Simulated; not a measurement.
# Zn4SeS3: from a guess to a relaxed structure, part 3 of 3

Where does this trial cell of Zn4SeS3 go when cell and atoms are let free?

DFT PBE, scalar-relativistic, plane waves, PAW. Earlier steps stand in the parts before.

## (5) Changed: eigensolver.kind davidson, n_extra_bands 16

input.yaml

```yaml
crystal:
  lattice:
    - [3.9074358211, 0.0, 0.0]
    - [0.0, 3.9074358211, 0.0]
    - [0.0, 0.0, 10.9707338608]
  atoms:
    - { symbol: Zn, position: [0.5, 0.0, 0.6347377174] }
    - { symbol: Zn, position: [0.0, 0.5, 0.8784243899] }
    - { symbol: Zn, position: [0.5, 0.0, 0.1215756101] }
    - { symbol: Zn, position: [0.0, 0.5, 0.3652622826] }
    - { symbol: Se, position: [0.5, 0.5, 0.5] }
    - { symbol: S, position: [0.0, 0.0, 0.7567383526] }
    - { symbol: S, position: [0.5, 0.5, 0.0] }
    - { symbol: S, position: [0.0, 0.0, 0.2432616474] }
basis:
  ecutwfc: 420
kpoints:
  mp_grid: { grid: [8, 8, 4] }
hamiltonian:
  xc: pbe
scf:
  occupations: { method: gaussian, width: 0.02 }
  eigensolver: { kind: davidson }
  n_extra_bands: 16
output:
  forces: true
  eigenvalues: true
  stress: true
relax:
  adjacent_minimum: "off"
  f_tol: 0.01
  max_steps: 80
  cell: { stress_tol: 0.05 }
```

Command:

```sh
dft run input.yaml --threads 1 --pin off --max-ram 2560MiB --backend cpu --events-out ev --progress --plain --runs-dir out
```

The log of the run:

```text
Warning: RAYON_NUM_THREADS=1 ignored (pool sized by the plan → 1); use --threads N
scf.n_extra_bands = 16 over 41 filled bands (N_el = 82.0): the run solves 57 bands
Engine: dft, x86_64-unknown-linux-gnu
Pseudopotentials: kind: paw
Pseudopotential: Zn, paw, valence charge 12, recommended cutoff 420 eV (normal), Zn.paw
Pseudopotential: Se, paw, valence charge 16, recommended cutoff 420 eV (normal), Se.paw
Pseudopotential: S, paw, valence charge 6, recommended cutoff 420 eV (normal), S.paw
Functional definition: PBE
  parameter kappa = 0.804
  parameter beta = 0.06672455060314922
  exchange = pbe_x(kappa = kappa, mu = beta*pi^2/3)
  correlation = pbe_c(beta = beta)
Crystal: 8 atoms, lattice volume = 167.502 Å³
Basis set: ecut = 420 eV, 3325 PW (Γ), exchange–correlation on 54×54×150 points (8 copies of the dense FFT grid, shifted against one another)
Bands: 57, of which v1, the nominal top of the filled ones, is band 41 counted from 1 (40 counted from 0)
Symmetry: 8 space group operations
Space group: P-4m2 (ITA 115), of the structure as read, at distance tolerance 5.5e-5 Å
k-points: 45 of 256 (time reversal used)
Non-local potential: Zn, projectors of the file, l = 0: 2, l = 1: 2, l = 2: 3, l = 3: 1
Non-local potential: Se, projectors of the file, l = 0: 2, l = 1: 2, l = 2: 3, l = 3: 1
Non-local potential: S, projectors of the file, l = 0: 2, l = 1: 2, l = 2: 2
PAW form: soft (Blöchl's): semilocal exchange-correlation on the pseudo side does not see the compensation charge
PAW one-centre angular grid: Zn, 590 points (default); XC on 64 Gauss nodes
PAW one-centre angular grid: Se, 590 points (default); XC on 64 Gauss nodes
PAW one-centre angular grid: S, 110 points (default); XC on 64 Gauss nodes
Initial density: superposition of atomic densities (neutral atoms: chi_scale 0, normalization atom), corrected by the library's trained network
Initial wavefunctions: pseudopotential atomic-orbital guess
Functional: x = pbe(κ = 0.804, μ = 0.2195149727645171), c = pbe(β = 0.06672455060314922)
SCF iter   1: F=—  HF=-21457.682886 eV  |F-HF|=—  |Δ(HF+E_count)|=         —  Δρ=7.85e-4  dr2=2.11e-3  ethr=1.77e-3  ⟨swp⟩=12.6  Hψ=13297  notcnv=2
preconditioner: auto → Resta (q_TF=auto, 2.422 Å⁻¹)  ε∞=5.1  [insulator: Δε(μ)=1.708 eV  Ē_g=12.011 eV  σ=0.020 eV  W_gap=1.00  n_scr=48 (ndim 8)  ℏωp=24.3 eV  f_vac=0.053  D(μ)=0.00/eV (n_scr^D=0)  ε∞_Penn≈5.1]
SCF iter   2: F=—  HF=-21457.683074 eV  |F-HF|=—  |Δ(HF+E_count)|=   1.88e-4  Δρ=4.01e-4  dr2=4.26e-4  ethr=2.57e-6  ⟨swp⟩=6.2  Hψ=8181  notcnv=0  defer=33
iter 3 solved again at ethr=4.44e-8 eV; its pass at ethr=5.19e-7 eV (dr2=3.64e-5 eV) is discarded
SCF iter   3: F=—  HF=-21457.683167 eV  |F-HF|=—  |Δ(HF+E_count)|=   9.34e-5  Δρ=1.70e-4  dr2=3.97e-5  ethr=4.44e-8  ⟨swp⟩=3.6  Hψ=10439  notcnv=0  defer=11
SCF iter   4: F=—  HF=-21457.683315 eV  |F-HF|=—  |Δ(HF+E_count)|=   1.48e-4  Δρ=7.47e-5  dr2=9.00e-6  ethr=4.44e-8  ⟨swp⟩=4.1  Hψ=6749  notcnv=0  defer=7
SCF iter   5: F=—  HF=-21457.683322 eV  |F-HF|=—  |Δ(HF+E_count)|=   7.29e-6  Δρ=3.13e-5  dr2=1.90e-6  ethr=1.10e-8  ⟨swp⟩=3.2  Hψ=5997  notcnv=0  defer=2
SCF iter   6: F=—  HF=-21457.683323 eV  |F-HF|=—  |Δ(HF+E_count)|=   1.32e-6  Δρ=1.17e-5  dr2=3.19e-7  ethr=2.31e-9  ⟨swp⟩=3.0  Hψ=5889  notcnv=0  defer=2
SCF iter   7: F=-21457.683324 eV  HF=-21457.683324 eV  |F-HF|=6.50e-9  |Δ(HF+E_count)|=   3.78e-7  Δρ=5.91e-6  dr2=5.74e-8  ethr=3.89e-10  ⟨swp⟩=3.0  Hψ=5500  notcnv=0  defer=1
SCF 1 converged in 7 iterations: F = -21457.683324 eV  dr2 = 5.74e-8
  Residual-converged pass: ⟨swp⟩=3.1  Hψ=5888  notcnv=0  max |occ|·‖R‖ = 6.5e-6 eV (tolerance 6.7e-6 eV)  dr2=6.17e-8  dr2_onsite=2.72e-8  max |Δocc| = 0.0e0
relax step   1: F+E_penalty+E_count = -21457.68332378 eV  Δ(F+E_penalty+E_count) = +0.000e0 eV  max|allowed force component| = 4.147e-2 eV/Å  Δτ_max = 0.0000 Å  P = +0.115 GPa  Ω = 167.502 Å³  (7 SCF iters, dr2 threshold 1.00e-7 eV, accepted)
Crystal: 8 atoms, lattice volume = 167.723 Å³
Initial density: handed on by an earlier stage of this run
Initial wavefunctions: those handed on with the density
iter 1 solved again at ethr=3.10e-7 eV; its pass at ethr=1.00e-1 eV (dr2=2.54e-4 eV) is discarded
SCF iter   1: F=—  HF=-21457.683957 eV  |F-HF|=—  |Δ(HF+E_count)|=         —  Δρ=3.19e-4  dr2=1.11e-4  ethr=3.10e-7  ⟨swp⟩=10.2  Hψ=16801  notcnv=7
preconditioner: auto → Resta (q_TF=auto, 2.422 Å⁻¹)  ε∞=5.1  [insulator: Δε(μ)=1.705 eV  Ē_g=11.999 eV  σ=0.020 eV  W_gap=1.00  n_scr=48 (ndim 8)  ℏωp=24.3 eV  f_vac=0.051  D(μ)=0.00/eV (n_scr^D=0)  ε∞_Penn≈5.1]
SCF iter   2: F=—  HF=-21457.684099 eV  |F-HF|=—  |Δ(HF+E_count)|=   1.42e-4  Δρ=1.73e-4  dr2=3.69e-5  ethr=1.36e-7  ⟨swp⟩=2.0  Hψ=4410  notcnv=0
iter 3 solved again at ethr=4.32e-9 eV; its pass at ethr=4.50e-8 eV (dr2=3.54e-6 eV) is discarded
SCF iter   3: F=—  HF=-21457.684099 eV  |F-HF|=—  |Δ(HF+E_count)|=   2.60e-7  Δρ=4.95e-5  dr2=3.61e-6  ethr=4.32e-9  ⟨swp⟩=3.0  Hψ=9984  notcnv=0
SCF iter   4: F=—  HF=-21457.684099 eV  |F-HF|=—  |Δ(HF+E_count)|=   7.14e-7  Δρ=3.50e-5  dr2=1.64e-6  ethr=4.32e-9  ⟨swp⟩=4.0  Hψ=6713  notcnv=0
SCF iter   5: F=—  HF=-21457.684099 eV  |F-HF|=—  |Δ(HF+E_count)|=   1.78e-7  Δρ=1.44e-5  dr2=3.40e-7  ethr=2.01e-9  ⟨swp⟩=3.0  Hψ=4726  notcnv=0
SCF iter   6: F=-21457.684099 eV  HF=-21457.684099 eV  |F-HF|=1.00e-8  |Δ(HF+E_count)|=   4.57e-8  Δρ=3.77e-6  dr2=2.61e-8  ethr=4.14e-10  ⟨swp⟩=3.8  Hψ=6019  notcnv=0
SCF 2 converged in 6 iterations: F = -21457.684099 eV  dr2 = 2.61e-8
  Residual-converged pass: ⟨swp⟩=3.0  Hψ=5441  notcnv=0  max |occ|·‖R‖ = 9.8e-6 eV (tolerance 9.9e-6 eV)  dr2=2.76e-8  dr2_onsite=4.42e-8  max |Δocc| = 0.0e0
relax step   2: F+E_penalty+E_count = -21457.68409857 eV  Δ(F+E_penalty+E_count) = -7.748e-4 eV  max|allowed force component| = 9.697e-3 eV/Å  Δτ_max = 0.0038 Å  P = +0.025 GPa  Ω = 167.723 Å³  energy of the carried Pulay correction = -8.320e-5 eV  (6 SCF iters, dr2 threshold 2.19e-7 eV, accepted)
Crystal: 8 atoms, lattice volume = 167.784 Å³
iter 1 solved again at ethr=2.44e-7 eV; its pass at ethr=1.00e-1 eV (dr2=2.00e-4 eV) is discarded
SCF iter   1: F=—  HF=-21457.683991 eV  |F-HF|=—  |Δ(HF+E_count)|=         —  Δρ=9.06e-5  dr2=1.34e-5  ethr=2.44e-7  ⟨swp⟩=10.4  Hψ=14291  notcnv=2
preconditioner: auto → Resta (q_TF=auto, 2.421 Å⁻¹)  ε∞=5.1  [insulator: Δε(μ)=1.697 eV  Ē_g=11.998 eV  σ=0.020 eV  W_gap=1.00  n_scr=48 (ndim 8)  ℏωp=24.3 eV  f_vac=0.051  D(μ)=0.00/eV (n_scr^D=0)  ε∞_Penn≈5.1]
SCF iter   2: F=—  HF=-21457.684147 eV  |F-HF|=—  |Δ(HF+E_count)|=   1.56e-4  Δρ=5.33e-5  dr2=4.71e-6  ethr=1.64e-8  ⟨swp⟩=2.0  Hψ=4410  notcnv=0
iter 3 solved again at ethr=5.32e-10 eV; its pass at ethr=5.74e-9 eV (dr2=4.37e-7 eV) is discarded
SCF iter   3: F=—  HF=-21457.684148 eV  |F-HF|=—  |Δ(HF+E_count)|=   6.71e-7  Δρ=1.94e-5  dr2=4.67e-7  ethr=5.32e-10  ⟨swp⟩=3.0  Hψ=9881  notcnv=0
SCF iter   4: F=—  HF=-21457.684148 eV  |F-HF|=—  |Δ(HF+E_count)|=   2.13e-7  Δρ=1.02e-5  dr2=1.33e-7  ethr=5.32e-10  ⟨swp⟩=4.0  Hψ=6731  notcnv=0
SCF iter   5: F=-21457.684148 eV  HF=-21457.684148 eV  |F-HF|=7.87e-9  |Δ(HF+E_count)|=   1.95e-8  Δρ=2.85e-6  dr2=1.35e-8  ethr=1.62e-10  ⟨swp⟩=3.0  Hψ=5075  notcnv=0
SCF 3 converged in 5 iterations: F = -21457.684148 eV  dr2 = 1.35e-8
  Residual-converged pass: ⟨swp⟩=4.0  Hψ=6404  notcnv=0  max |occ|·‖R‖ = 2.6e-6 eV (tolerance 2.6e-6 eV)  dr2=1.26e-8  dr2_onsite=2.13e-9  max |Δocc| = 0.0e0
relax step   3: F+E_penalty+E_count = -21457.68414767 eV  Δ(F+E_penalty+E_count) = -4.910e-5 eV  max|allowed force component| = 9.689e-4 eV/Å  Δτ_max = 0.0008 Å  P = +0.001 GPa  Ω = 167.784 Å³  energy of the carried Pulay correction = -1.061e-4 eV  (5 SCF iters, dr2 threshold 1.51e-8 eV, accepted)
Initial wavefunctions: pseudopotential atomic-orbital guess (no wavefunctions were taken with the density)
iter 1 solved again at ethr=1.74e-6 eV; its pass at ethr=1.00e-1 eV (dr2=1.43e-3 eV) is discarded
SCF iter   1: F=—  HF=-21457.683285 eV  |F-HF|=—  |Δ(HF+E_count)|=         —  Δρ=1.46e-4  dr2=7.85e-7  ethr=1.74e-6  ⟨swp⟩=14.4  Hψ=23031  notcnv=8
SCF iter   2: F=—  HF=-21457.684040 eV  |F-HF|=—  |Δ(HF+E_count)|=   7.55e-4  Δρ=7.36e-5  dr2=2.10e-7  ethr=9.57e-10  ⟨swp⟩=5.0  Hψ=7921  notcnv=0  defer=2
iter 3 solved again at ethr=1.79e-11 eV; its pass at ethr=2.56e-10 eV (dr2=1.47e-8 eV) is discarded
SCF iter   3: F=—  HF=-21457.684244 eV  |F-HF|=—  |Δ(HF+E_count)|=   2.04e-4  Δρ=6.59e-6  dr2=1.77e-8  ethr=1.79e-11  ⟨swp⟩=3.9  Hψ=10249  notcnv=0  defer=1
eigensolver tolerance schedule calibrated: the retry pair's looser diagonalisation under-reported the residual by θ = 0.17 (0.15/decade); ethr = c·dr2/N_el runs at the constant in force after the calibration composes with the one it found (an armed cap, an earlier calibration), c = 4.6e-2
SCF iter   4: F=—  HF=-21457.684245 eV  |F-HF|=—  |Δ(HF+E_count)|=   1.14e-6  Δρ=1.52e-6  dr2=2.10e-9  ethr=9.86e-12  ⟨swp⟩=4.0  Hψ=6822  notcnv=0
SCF iter   5: F=—  HF=-21457.684245 eV  |F-HF|=—  |Δ(HF+E_count)|=   1.05e-8  Δρ=5.76e-7  dr2=5.91e-10  ethr=1.37e-12 (applied; sched 1.17e-12)  ⟨swp⟩=4.0  Hψ=6689  notcnv=0
SCF iter   6: F=—  HF=-21457.684245 eV  |F-HF|=—  |Δ(HF+E_count)|=  8.44e-10  Δρ=2.04e-7  dr2=1.02e-10  ethr=1.04e-12 (applied; sched 1.00e-12)  ⟨swp⟩=3.0  Hψ=5111  notcnv=0
SCF iter   7: F=-21457.684245 eV  HF=-21457.684245 eV  |F-HF|=7.28e-12  |Δ(HF+E_count)|=  9.46e-11  Δρ=1.52e-7  dr2=3.07e-11  ethr=1.00e-12  ⟨swp⟩=2.2  Hψ=4417  notcnv=0
SCF 4 converged in 7 iterations: F = -21457.684245 eV  dr2 = 3.07e-11
  Residual-converged pass: ⟨swp⟩=3.1  Hψ=6168  notcnv=0  max |occ|·‖R‖ = 1.9e-7 eV (tolerance 1.9e-7 eV)  dr2=3.35e-11  dr2_onsite=1.01e-11  max |Δocc| = 0.0e0
relax step   4: F+E_penalty+E_count = -21457.68424530 eV  Δ(F+E_penalty+E_count) = -9.762e-5 eV  max|allowed force component| = 9.966e-4 eV/Å  Δτ_max = 0.0000 Å  P = +0.001 GPa  Ω = 167.784 Å³  stress off target by 2.06e-3 GPa  SCF on the basis re-selected at this cell (its energy is not comparable with the rows above)  (7 SCF iters)
basis re-selected at this cell: Δ(F+E_penalty+E_count) = -9.762e-5 eV, ΔP = +0.000 GPa vs the last step (what re-selecting the basis moved, of the pressure what is left beyond the Pulay correction that the steps carried, after the strain that the cell walked since its last selection, with what the two solves' SCF thresholds leave and, on support functions, any second-order correction that the steps lacked; it is no measure of the basis error at this ecutwfc). This SCF's stress stands 2.06e-3 GPa from its target on what of the cell is left free (relax.cell.stress_tol is 5.00e-2 GPa) and its largest allowed force component is 9.97e-4 eV/Å (relax.f_tol is 1.00e-2 eV/Å): within both
SCF converged after 7 iterations
Free energy (F): -21457.684245 eV
Harris-Foulkes:  -21457.684245 eV  (|F-HF|=7.28e-12)
Internal energy: -21457.684245 eV  (E = F + TS)
E sigma→0 (E₀):  -21457.684245 eV
Fermi energy:    6.670030 eV
--- Per-component energies (eV) ---
  E_band       = -387.754140
  E_kinetic    = 962.637861
  E_local      = -11091.519644  (includes V_loc(G=0)·N_el)
  E_nonlocal   = 1947.361532
  E_hartree    = 4873.973916
  E_xc         = -943.326269
  E_vxc        = -567.102749  (∫ρ·V_xc dr)
  E_paw        = -11025.977267  (= ΣΔE_a)
  E_vpaw       = -1387.077079  (= ΣTr[D̂ρ^β])
  E_aug_tail   = -0.001972  (compensation charges beyond the density's cutoff)
  E_ewald      = -6180.832402
  E_smearing   = -0.000000  (= −TS)
  E_closure    = -0.000000  (closes the sum)
  Σ components = -21457.684245   (vs F -21457.684245, Δ=0.00e0)
--- Forces (eV/Å), atoms counted from 1 ---
  atom   1  Zn     0.00000000    -0.00000000     0.00099657
  atom   2  Zn     0.00000000    -0.00000000     0.00070705
  atom   3  Zn     0.00000000    -0.00000000    -0.00070705
  atom   4  Zn     0.00000000    -0.00000000    -0.00099657
  atom   5  Se    -0.00000000     0.00000000    -0.00000000
  atom   6  S     -0.00000000     0.00000000    -0.00042506
  atom   7  S     -0.00000000     0.00000000    -0.00000000
  atom   8  S     -0.00000000     0.00000000     0.00042506
  max |Σ_I F_I| component: 1.72e-16 eV/Å
--- Stress (GPa, compression-positive) ---
        0.002061       0.000000      -0.000000
        0.000000       0.002061       0.000000
       -0.000000       0.000000      -0.001167
  P = ⅓ Tr σ = 0.0010 GPa (0.010 kbar)
--- Band table (eV; the first three rows and the last of 45) ---
  k-point 0: bands = ["-40.7221", "-40.7213", "-40.7213", "-40.7056", "-40.7014", "-7.2591", "-6.7474", "-6.7270", "-6.1227", "-0.6016", "-0.5905", "-0.5663", "-0.5663", "-0.5637", "-0.4896", "-0.4435", "-0.4435", "-0.3941", "-0.3941", "-0.2435", "-0.2435", "-0.1575", "-0.1329", "-0.1210", "-0.1133", "-0.0881", "-0.0714", "-0.0486", "0.0883", "1.2380", "3.1263", "3.1327", "3.5598", "3.5598", "4.3863", "4.3863", "4.7258", "4.7258", "5.7332", "5.8217", "5.8217", "7.5182", "9.0983", "9.5949", "9.9492", "9.9917", "10.2176", "10.3043", "11.9983", "11.9983", "12.0165", "14.0660", "14.0660", "14.0776", "14.0776", "14.3261", "14.4379"]
  k-point 1: bands = ["-40.7221", "-40.7213", "-40.7213", "-40.7056", "-40.7014", "-7.2233", "-6.9436", "-6.5159", "-6.1738", "-0.5995", "-0.5864", "-0.5668", "-0.5607", "-0.5607", "-0.4895", "-0.4723", "-0.4723", "-0.3581", "-0.3581", "-0.2566", "-0.2566", "-0.1475", "-0.1222", "-0.1199", "-0.1170", "-0.0926", "-0.0658", "-0.0508", "0.0270", "1.4212", "2.4592", "3.6122", "3.6122", "3.8548", "4.1712", "4.1712", "4.9705", "4.9705", "5.3400", "5.7327", "5.7327", "7.9460", "9.1668", "9.4967", "9.6106", "9.8524", "10.0792", "10.7474", "11.8051", "12.1591", "12.1591", "13.2666", "13.2666", "14.6660", "14.7621", "14.9745", "14.9745"]
  k-point 2: bands = ["-40.7221", "-40.7213", "-40.7213", "-40.7056", "-40.7014", "-7.1423", "-7.0840", "-6.3245", "-6.3063", "-0.5975", "-0.5794", "-0.5728", "-0.5532", "-0.5532", "-0.4929", "-0.4929", "-0.4893", "-0.3227", "-0.3227", "-0.2792", "-0.2792", "-0.1320", "-0.1260", "-0.1186", "-0.0962", "-0.0823", "-0.0584", "-0.0581", "-0.0561", "1.8324", "1.9071", "3.6947", "3.6947", "3.9980", "3.9980", "4.5816", "4.6445", "5.1909", "5.1909", "5.5965", "5.5965", "8.6907", "8.8039", "9.3296", "9.4276", "9.8346", "9.9741", "11.2691", "11.3493", "12.5924", "12.5924", "12.6209", "12.6209", "15.3476", "15.3982", "15.6660", "15.6946"]
  k-point 44: bands = ["-40.7219", "-40.7214", "-40.7214", "-40.7049", "-40.7015", "-6.1468", "-6.1427", "-6.1410", "-6.0448", "-0.5236", "-0.5236", "-0.4510", "-0.4510", "-0.2933", "-0.2883", "-0.2768", "-0.2608", "-0.2521", "-0.2521", "-0.2074", "-0.2074", "-0.0790", "-0.0790", "-0.0704", "-0.0704", "0.1484", "0.1518", "0.1588", "0.1803", "1.1415", "1.1415", "1.3304", "1.3304", "3.2450", "3.2633", "3.3138", "3.3138", "3.3324", "3.4261", "3.4261", "3.6323", "9.7549", "9.9754", "10.0137", "10.0689", "10.3126", "10.3126", "10.5159", "10.5159", "15.0356", "15.0356", "15.0460", "15.2968", "15.2968", "15.3260", "15.5345", "15.6041"]
--- Relaxed structure (3 steps of the walk, 3 accepted, 1 SCFs on fresh bases) ---
  F+E_penalty+E_count = -21457.68424530 eV   max|allowed force component| = 9.966e-4 eV/Å   (the final SCF, on the basis selected at the relaxed cell)
  cell:  # Å, volume = 167.7842 Å³
    - [3.900632960235537, 0.0, -2.1501715031571692e-33]
    - [0.0, 3.900632960235537, 0.0]
    - [-6.0369409495695704e-33, 0.0, 11.027600104185293]
  atoms:
    - { symbol: Zn, position: [0.5, 0.0, 0.6351257211779076] }
    - { symbol: Zn, position: [-5.795289855295863e-35, 0.5, 0.8785229209947425] }
    - { symbol: Zn, position: [0.5, 0.0, 0.1214770790052576] }
    - { symbol: Zn, position: [3.4559951130418948e-34, 0.5, 0.36487427882209233] }
    - { symbol: Se, position: [0.5, 0.5, 0.5] }
    - { symbol: S, position: [-5.179179305895669e-35, 0.0, 0.756819583929815] }
    - { symbol: S, position: [0.5, 0.5, 2.4706692055476653e-21] }
    - { symbol: S, position: [2.747467981231634e-34, 0.0, 0.2431804160701851] }
```

Wall time 1.9 min (1 thread of Intel Xeon 6975P-C (Granite Rapids), shared host); peak memory 0.56 GiB.

```
    run     ending  energy change  pressure (GPa)  gap (eV)  force (eV/Å)  cycles     time
 step 4  converged              0             0.0      1.70          0.00       -     74 s
variant  converged   0.0 meV/atom             0.0      1.70          0.00       -  1.9 min
```

With the changed solver and band count the energy agrees within 0.5 meV/atom.

## (6) Results

This closing draws on all 3 parts. Changes of volume or cell count from the first structure of part 1.

```
                              quantity                                                                       value
symmetry at the end (tolerance 0.02 Å)                                                 space group P-4m2 (No. 115)
                     conventional cell  a = 3.901 Å, b = 3.901 Å, c = 11.028 Å, α = 90.00°, β = 90.00°, γ = 90.00°
                                volume                                                               20.97 Å³/atom
              energy over the elements                                                               -0.79 eV/atom
                       gap on the mesh                                                                     1.70 eV
```

What this shows: The space group P-4m2 (No. 115) is kept, and the volume per atom grows by 6.4 % from the first guess. It lies below the elements, which doesn't yet make it stable: competing phases were not computed in this session. No finished test with a distortion of lower symmetry is shown, so the end may be a saddle point.
